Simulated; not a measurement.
# BrCl2H2NSn: two geometries relaxed, part 2 of 2

Aim: relax the geometries before and after the reaction (1,2-elimination), and see whether they are two minima and how far apart in energy. Meant to form: H4–Br2; to break: Sn1–Br2, H4–N3. The start is a guess near the saddle point, from which both ends are pulled out.

RKS PBE-D4/def2-SVP. The steps go on from the part before.

## 4. Pulling towards end B

Springs on the bonds that form and break draw the guess towards this end; the thresholds are loose.

input.yaml

```yaml
crystal:
  periodic: [false, false, false]
  atoms:
    - { symbol: Sn, position_ang: [0.0932, 0.4574, 0.68] }
    - { symbol: Br, position_ang: [1.6685, -1.8973, -0.3825] }
    - { symbol: "N", position_ang: [-0.9602, -0.2617, -0.9414] }
    - { symbol: H, position_ang: [-0.0318, -1.1931, -1.1591] }
    - { symbol: Cl, position_ang: [0.8614, 2.6752, 0.7784] }
    - { symbol: Cl, position_ang: [-0.6807, -0.1343, 2.7767] }
    - { symbol: H, position_ang: [-0.9505, 0.3539, -1.7521] }
basis:
  gaussian: { orbitals: def2-SVP }
hamiltonian:
  xc: pbe
  dispersion: d4
relax:
  f_tol: 0.15
  max_steps: 25
  restrain:
    - { distance: [3, 1], at: 1.51, k: 30.0 }
    - { distance: [0, 1], at: 3.89, k: 30.0 }
    - { distance: [3, 2], at: 2.32, k: 30.0 }
```

Started as:

```console
$ dft run input.yaml --threads 2 --pin off --max-ram 3072MiB --backend cpu --events-out ev --progress --plain --runs-dir out
```

The log of the run:

```text
Warning: RAYON_NUM_THREADS=2 ignored (pool sized by the plan → 2); use --threads N
The last accepted step is kept in <dir> (removed where the run ends without a failure and the disk answers)
Engine: dft, x86_64-unknown-linux-gnu
Functional definition: PBE
  parameter kappa = 0.804
  parameter beta = 0.06672455060314922
  exchange = pbe_x(kappa = kappa, mu = beta*pi^2/3)
  correlation = pbe_c(beta = beta)
1314 factors; their error is unknown
mean field evaluation 1: about -102396.8891 eV, gradient 6.7e1 eV
mean field evaluation 2: about -102297.5791 eV, gradient 1.5e2 eV
mean field evaluation 4: about -102405.0006 eV, gradient 2.7e1 eV
mean field evaluation 8: about -102407.3641 eV, gradient 6.0e-1 eV
mean field evaluation 16: about -102407.2741 eV, gradient 1.4e-3 eV
mean field -102407.27405680 eV, -3763.3979074439 hartree, gradient 3.9e-5 eV, S^2 0.000000; 0 other end points of the search recorded, 0 dependent functions left out
the calculation of the forces begins
reference -102407.27409487 eV, -3763.3979088430 hartree; 50, 50 occupied and 68, 68 virtual orbitals, 1314 factors
relax step   1: F+E_penalty+E_count = -102407.52804113 eV  Δ(F+E_penalty+E_count) = +0.000e0 eV  max|allowed force component| = 2.612e0 eV/Å  E_restraint = 29.38239099 eV  max|allowed force component, restraints' pulls added| = 3.073e1 eV/Å  Δτ_max = 0.0000 Å  (31 SCF iters, accepted)
  distance H 3 - Br 1 = 1.9975 Å
  distance Sn 0 - Br 1 = 3.0257 Å
  distance H 3 - N 2 = 1.3330 Å
these checks for a lower state are left out or cut short: starts, cluster_reference, orbital_swaps, neighbouring_geometries, increment
1314 factors; their error is unknown
mean field -102406.16558006 eV, -3763.3571716751 hartree, gradient 2.3e-5 eV, S^2 0.000000; 0 other end points of the search recorded, 0 dependent functions left out
the calculation of the forces begins
reference -102406.16561849 eV, -3763.3571730874 hartree; 50, 50 occupied and 68, 68 virtual orbitals, 1314 factors
relax step   2: F+E_penalty+E_count = -102406.41869593 eV  Δ(F+E_penalty+E_count) = +1.109e0 eV  max|allowed force component| = 2.567e0 eV/Å  E_restraint = 13.86833080 eV  max|allowed force component, restraints' pulls added| = 2.217e1 eV/Å  Δτ_max = 0.1949 Å  (37 SCF iters, accepted)
  distance H 3 - Br 1 = 1.8281 Å
  distance Sn 0 - Br 1 = 3.2966 Å
  distance H 3 - N 2 = 1.6335 Å
these checks for a lower state are left out or cut short: starts, cluster_reference, orbital_swaps, neighbouring_geometries, increment
1314 factors; their error is unknown
mean field evaluation 32: about -102405.8737 eV, gradient 1.1e-1 eV
mean field -102405.87376650 eV, -3763.3464477247 hartree, gradient 9.1e-6 eV, S^2 0.000000; 0 other end points of the search recorded, 0 dependent functions left out
the calculation of the forces begins
reference -102405.87380501 eV, -3763.3464491399 hartree; 50, 50 occupied and 68, 68 virtual orbitals, 1314 factors
relax step   3: F+E_penalty+E_count = -102406.11996770 eV  Δ(F+E_penalty+E_count) = +2.987e-1 eV  max|allowed force component| = 2.923e0 eV/Å  E_restraint = 4.63623662 eV  max|allowed force component, restraints' pulls added| = 1.247e1 eV/Å  Δτ_max = 0.1950 Å  (37 SCF iters, accepted)
  distance H 3 - Br 1 = 1.6538 Å
  distance Sn 0 - Br 1 = 3.5022 Å
  distance H 3 - N 2 = 1.9485 Å
these checks for a lower state are left out or cut short: starts, cluster_reference, orbital_swaps, neighbouring_geometries, increment
1314 factors; their error is unknown
mean field -102406.13650009 eV, -3763.3561030058 hartree, gradient 1.1e-5 eV, S^2 0.000000; 0 other end points of the search recorded, 0 dependent functions left out
the calculation of the forces begins
reference -102406.13653884 eV, -3763.3561044301 hartree; 50, 50 occupied and 68, 68 virtual orbitals, 1314 factors
relax step   4: F+E_penalty+E_count = -102406.37385197 eV  Δ(F+E_penalty+E_count) = -2.539e-1 eV  max|allowed force component| = 1.729e0 eV/Å  E_restraint = 0.34749576 eV  max|allowed force component, restraints' pulls added| = 3.055e0 eV/Å  Δτ_max = 0.1912 Å  (36 SCF iters, accepted)
  distance H 3 - Br 1 = 1.5029 Å
  distance Sn 0 - Br 1 = 3.7563 Å
  distance H 3 - N 2 = 2.2476 Å
these checks for a lower state are left out or cut short: starts, cluster_reference, orbital_swaps, neighbouring_geometries, increment
1314 factors; their error is unknown
mean field -102406.25694558 eV, -3763.3605292959 hartree, gradient 1.4e-5 eV, S^2 0.000000; 0 other end points of the search recorded, 0 dependent functions left out
the calculation of the forces begins
reference -102406.25698495 eV, -3763.3605307428 hartree; 50, 50 occupied and 68, 68 virtual orbitals, 1314 factors
relax step   5: F+E_penalty+E_count = -102406.48877958 eV  Δ(F+E_penalty+E_count) = -1.149e-1 eV  max|allowed force component| = 8.456e-1 eV/Å  E_restraint = 0.00807145 eV  max|allowed force component, restraints' pulls added| = 8.487e-1 eV/Å  Δτ_max = 0.1949 Å  (36 SCF iters, accepted)
  distance H 3 - Br 1 = 1.4870 Å
  distance Sn 0 - Br 1 = 3.8923 Å
  distance H 3 - N 2 = 2.3213 Å
these checks for a lower state are left out or cut short: starts, cluster_reference, orbital_swaps, neighbouring_geometries, increment
1314 factors; their error is unknown
mean field -102406.26941788 eV, -3763.3609876447 hartree, gradient 7.8e-6 eV, S^2 0.000000; 0 other end points of the search recorded, 0 dependent functions left out
the calculation of the forces begins
reference -102406.26945725 eV, -3763.3609890915 hartree; 50, 50 occupied and 68, 68 virtual orbitals, 1314 factors
relax step   6: F+E_penalty+E_count = -102406.50126854 eV  Δ(F+E_penalty+E_count) = -1.249e-2 eV  max|allowed force component| = 6.425e-1 eV/Å  E_restraint = 0.00776636 eV  max|allowed force component, restraints' pulls added| = 6.411e-1 eV/Å  Δτ_max = 0.0331 Å  (31 SCF iters, accepted)
  distance H 3 - Br 1 = 1.4873 Å
  distance Sn 0 - Br 1 = 3.8907 Å
  distance H 3 - N 2 = 2.3194 Å
these checks for a lower state are left out or cut short: starts, cluster_reference, orbital_swaps, neighbouring_geometries, increment
1314 factors; their error is unknown
mean field evaluation 64: about -102406.2880 eV, gradient 5.2e-4 eV
mean field -102406.28801422 eV, -3763.3616710476 hartree, gradient 1.6e-5 eV, S^2 0.000000; 0 other end points of the search recorded, 0 dependent functions left out
the calculation of the forces begins
reference -102406.28805347 eV, -3763.3616724898 hartree; 50, 50 occupied and 68, 68 virtual orbitals, 1314 factors
relax step   7: F+E_penalty+E_count = -102406.52062366 eV  Δ(F+E_penalty+E_count) = -1.936e-2 eV  max|allowed force component| = 6.332e-1 eV/Å  E_restraint = 0.00845977 eV  max|allowed force component, restraints' pulls added| = 2.039e-1 eV/Å  Δτ_max = 0.0534 Å  (30 SCF iters, accepted)
  distance H 3 - Br 1 = 1.4887 Å
  distance Sn 0 - Br 1 = 3.8836 Å
  distance H 3 - N 2 = 2.3115 Å
these checks for a lower state are left out or cut short: starts, cluster_reference, orbital_swaps, neighbouring_geometries, increment
1314 factors; their error is unknown
mean field -102406.29026948 eV, -3763.3617539267 hartree, gradient 1.3e-5 eV, S^2 0.000000; 0 other end points of the search recorded, 0 dependent functions left out
the calculation of the forces begins
reference -102406.29030888 eV, -3763.3617553746 hartree; 50, 50 occupied and 68, 68 virtual orbitals, 1314 factors
relax step   8: F+E_penalty+E_count = -102406.52418605 eV  Δ(F+E_penalty+E_count) = -3.562e-3 eV  max|allowed force component| = 6.431e-1 eV/Å  E_restraint = 0.00804772 eV  max|allowed force component, restraints' pulls added| = 7.922e-2 eV/Å  Δτ_max = 0.0531 Å  (30 SCF iters, accepted)
  distance H 3 - Br 1 = 1.4882 Å
  distance Sn 0 - Br 1 = 3.8873 Å
  distance H 3 - N 2 = 2.3127 Å
1314 factors; their error is unknown
mean field -102406.29026948 eV, -3763.3617539267 hartree, gradient 1.3e-5 eV, S^2 0.000000; 1 other end points of the search recorded, 0 dependent functions left out
the calculation of the forces begins
reference -102406.29030888 eV, -3763.3617553746 hartree; 50, 50 occupied and 68, 68 virtual orbitals, 1314 factors
Total energy: -102406.52422545 eV, -3763.3703516500 hartree
Atom 0 at    -0.360967     0.777122     0.622252 Å, force     0.123815    -0.060571     0.004899 eV/Å
Atom 1 at     1.789719    -2.199071    -0.653689 Å, force    -0.643103     0.318071    -0.132974 eV/Å
Atom 2 at    -1.235713    -0.077996    -0.892600 Å, force     0.118419    -0.194204    -0.070582 eV/Å
Atom 3 at     0.455409    -1.650550    -1.018909 Å, force     0.426940    -0.092595     0.183098 eV/Å
Atom 4 at     0.944196     2.736290     0.878369 Å, force    -0.011221     0.000425     0.004823 eV/Å
Atom 5 at    -0.608954    -0.105067     2.778789 Å, force    -0.012777     0.013769    -0.026476 eV/Å
Atom 6 at    -0.983789     0.519372    -1.714211 Å, force    -0.002074     0.015105     0.037213 eV/Å
Dipole moment:    -0.109955     0.353869    -0.122542 e Å
```

Wall time 21 s (2 threads of Intel Xeon Platinum 8259CL at 2.50GHz (Skylake/Cascade Lake), shared host); peak memory 0.2 GiB.

The steps of the relaxation:

```csv
step,energy from step 1 (eV),largest force component (eV/Å)
1,0.0000,2.6124
2,1.1093,2.5672
3,1.4081,2.9226
4,1.1542,1.7291
5,1.0393,0.8456
6,1.0268,0.6425
7,1.0074,0.6332
8,1.0039,0.6431
```

Step 1 is the start. Energies and forces in the table leave out the springs, which the log lists apart; the run stops on the force with the springs' pull added.

After: Bond lengths: Sn1–N3 1.947 Å, Br2–H4 1.488 Å, Sn1–Cl5 2.368 Å, Sn1–Cl6 2.343 Å, N3–H7 1.047 Å. Angles: Sn1–N3–H7 104.6°, N3–Sn1–Cl5 134.0°, N3–Sn1–Cl6 120.2°, Cl5–Sn1–Cl6 105.7°.

Pairs that crossed the distance rule for bonds on the way: came closer Br2–H4; moved apart Sn1–Br2.

## 5. End point B

It starts where the restrained run ended.

input.yaml

```yaml
crystal:
  periodic: [false, false, false]
  atoms:
    - { symbol: Sn, position_ang: [-0.360967, 0.777122, 0.622252] }
    - { symbol: Br, position_ang: [1.789719, -2.199071, -0.653689] }
    - { symbol: "N", position_ang: [-1.235713, -0.077996, -0.8926] }
    - { symbol: H, position_ang: [0.455409, -1.65055, -1.018909] }
    - { symbol: Cl, position_ang: [0.944196, 2.73629, 0.878369] }
    - { symbol: Cl, position_ang: [-0.608954, -0.105067, 2.778789] }
    - { symbol: H, position_ang: [-0.983789, 0.519372, -1.714211] }
basis:
  gaussian: { orbitals: def2-SVP }
hamiltonian:
  xc: pbe
  dispersion: d4
relax:
  f_tol: 0.03
  max_steps: 50
```

Started as:

```console
$ dft run input.yaml --threads 2 --pin off --max-ram 3072MiB --backend cpu --events-out ev --progress --plain --runs-dir out
```

The log of the run, cut to the lines that bear on the results:

```text
Warning: RAYON_NUM_THREADS=2 ignored (pool sized by the plan → 2); use --threads N
[...]
[... 1 set-up line as earlier in the session ...]
[...]
1314 factors; their error is unknown
[...]
mean field -102406.29025688 eV, -3763.3617534638 hartree, gradient 4.3e-5 eV, S^2 0.000000; 0 other end points of the search recorded, 0 dependent functions left out
[...]
reference -102406.29029653 eV, -3763.3617549207 hartree; 50, 50 occupied and 68, 68 virtual orbitals, 1314 factors
relax step   1: F+E_penalty+E_count = -102406.52417347 eV  Δ(F+E_penalty+E_count) = +0.000e0 eV  max|allowed force component| = 6.431e-1 eV/Å  Δτ_max = 0.0000 Å  (29 SCF iters, accepted)
[...]
relax step   5: F+E_penalty+E_count = -102407.07463979 eV  Δ(F+E_penalty+E_count) = -2.819e-1 eV  max|allowed force component| = 2.596e0 eV/Å  Δτ_max = 0.1106 Å  (35 SCF iters, accepted)
[...]
mean field -102409.28315127 eV, -3763.4717403038 hartree, gradient 2.0e-5 eV, S^2 0.000000; 1 other end points of the search recorded, 0 dependent functions left out
[...]
reference -102409.28318950 eV, -3763.4717417089 hartree; 50, 50 occupied and 68, 68 virtual orbitals, 1314 factors
Total energy: -102409.54105729 eV, -3763.4812181753 hartree
Atom 0 at     0.295867     0.069083     0.551747 Å, force     0.014346    -0.002072     0.012798 eV/Å
Atom 1 at     2.225287    -1.514160     0.428834 Å, force    -0.000522     0.000923     0.000179 eV/Å
Atom 2 at    -1.021256    -0.302879    -0.974164 Å, force    -0.012125    -0.006184    -0.012253 eV/Å
Atom 3 at    -0.551050    -0.914573    -1.659313 Å, force     0.001804    -0.001849     0.000455 eV/Å
Atom 4 at     1.043551     2.309699     0.493604 Å, force     0.000137     0.001512     0.001861 eV/Å
Atom 5 at    -0.776710    -0.233338     2.619443 Å, force    -0.000088     0.002345    -0.001264 eV/Å
Atom 6 at    -1.215787     0.586268    -1.460149 Å, force    -0.003551     0.005325    -0.001776 eV/Å
Dipole moment:    -0.082629    -0.037799    -0.536468 e Å
```

Run time: 41 s. Hardware: 2 threads of Intel Xeon Platinum 8259CL at 2.50GHz (Skylake/Cascade Lake), shared host; peak memory 0.21 GiB.

Step by step:

```
step  energy from step 1 (eV)  largest force component (eV/Å)
   1                   0.0000                          0.6431
   2                  -0.0916                          0.4368
   3                  -0.1494                          1.2214
   4                  -0.2686                          2.0602
   5                  -0.5505                          2.5965
   6                  -1.4459                          2.6196
   7                  -2.1241                          1.5656
   8                  -2.5926                          0.7169
   9                  -2.7746                          0.5161
  10                  -2.9065                          1.4314
  11                  -2.9400                          1.2068
  12                  -3.0089                          0.2874
 13x                  -3.0054                          0.5358
  14                  -3.0156                          0.1511
  15                  -3.0167                          0.0517
  16                  -3.0168                          0.0143
```

Step 1 is the start. 1 step was tried and not accepted (marked x).

After: Bond lengths: Sn1–Br2 2.499 Å, Sn1–N3 2.050 Å, N3–H4 1.032 Å, Sn1–Cl5 2.363 Å, Sn1–Cl6 2.349 Å, N3–H7 1.032 Å. Angles: Br2–Sn1–N3 110.2°, Br2–Sn1–Cl5 110.8°, Br2–Sn1–Cl6 108.3°, N3–Sn1–Cl5 110.9°, N3–Sn1–Cl6 109.8°, Cl5–Sn1–Cl6 106.8°, Sn1–N3–H4 108.0°, Sn1–N3–H7 108.4°, H4–N3–H7 106.5°.

Pairs that crossed the distance rule for bonds on the way: came closer Sn1–Br2, N3–H4; moved apart Br2–H4.

## 6. Results

This closing draws on all 2 parts.

| quantity | value |
| --- | --- |
| end A | 5 moves, 0.159 eV lower |
| end B | 14 moves, 3.017 eV lower |
| largest difference between the ends | 0.06 Å |
| end B relative to end A | +0.000 eV |

What this shows: The two relaxations end at one structure, within 0.06 Å: no second minimum was found from this start, which doesn't rule one out.
